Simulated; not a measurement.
# ZnAuF3: the cost of one run

Method: DFT PBE, scalar-relativistic, plane waves, PAW.

1 further run of the same task is left out (it didn't finish).

## (1) Starting point

The structure is tetragonal, space group P4mm (No. 99). Conventional cell: a = 3.740 Å, b = 3.740 Å, c = 4.037 Å, α = 90.00°, β = 90.00°, γ = 90.00°. Around Zn (site symmetry 4mm) lie 5 F at 1.86 to 1.89 Å. Au (site symmetry 4mm) is surrounded by 8 F at 2.36 to 2.68 Å. F (site symmetry 2mm) is surrounded by 2 Zn at 1.89 Å and 2 Au at 2.36 Å. F (site symmetry 4mm) has 2 Zn at 1.86 to 2.18 Å and 4 Au at 2.68 Å as nearest neighbours.

As a file:

```cif
data_structure
_symmetry_space_group_name_H-M 'P4mm'
_symmetry_Int_Tables_number 99
_cell_length_a 3.7396
_cell_length_b 3.7396
_cell_length_c 4.0371
_cell_angle_alpha 90.000
_cell_angle_beta 90.000
_cell_angle_gamma 90.000
_cell_volume 56.46
loop_
_atom_site_label
_atom_site_type_symbol
_atom_site_symmetry_multiplicity
_atom_site_Wyckoff_symbol
_atom_site_fract_x
_atom_site_fract_y
_atom_site_fract_z
_atom_site_occupancy
Zn1 Zn 1 b 0.50000 0.50000 0.62281 1
Au1 Au 1 a 0.00000 0.00000 0.05096 1
F1 F 2 c 0.50000 0.00000 0.69608 1
F2 F 1 b 0.50000 0.50000 0.16257 1
```

A structure generator made this guess: species swapped into a database cell of CoBiO3 (P4mm, No. 99), with Zn on the Co sites, Au on the Bi sites and F on the O sites. Its size is a rough estimate.

## (2) Probe: one point on a coarse mesh

File input.yaml:

```yaml
crystal:
  lattice:
    - [3.73955303, 0.0, 0.0]
    - [0.0, 3.73955303, 0.0]
    - [0.0, 0.0, 4.03714355]
  atoms:
    - { symbol: Zn, position: [0.5, 0.5, 0.62280655] }
    - { symbol: Au, position: [0.0, 0.0, 0.05095533] }
    - { symbol: F, position: [0.5, 0.0, 0.69608486] }
    - { symbol: F, position: [0.5, 0.5, 0.16257231] }
    - { symbol: F, position: [0.0, 0.5, 0.69608486] }
basis:
  ecutwfc: 420
kpoints:
  mp_grid: { grid: [6, 6, 4] }
hamiltonian:
  xc: pbe
scf:
  occupations: { method: gaussian, width: 0.1 }
  lower_state_search: "off"
output:
  forces: true
  stress: true
  eigenvalues: true
```

On the command line:

```sh
$ dft run input.yaml --threads 1 --pin off --max-ram 2560MiB --backend cpu --events-out ev --progress --plain --runs-dir out
```

**Question.** How long does this run take on 1 thread of Intel Xeon Platinum 8488C (Sapphire Rapids), shared host, and how much memory does it need?

About 2.5 s, with a peak of 0.43 GiB.
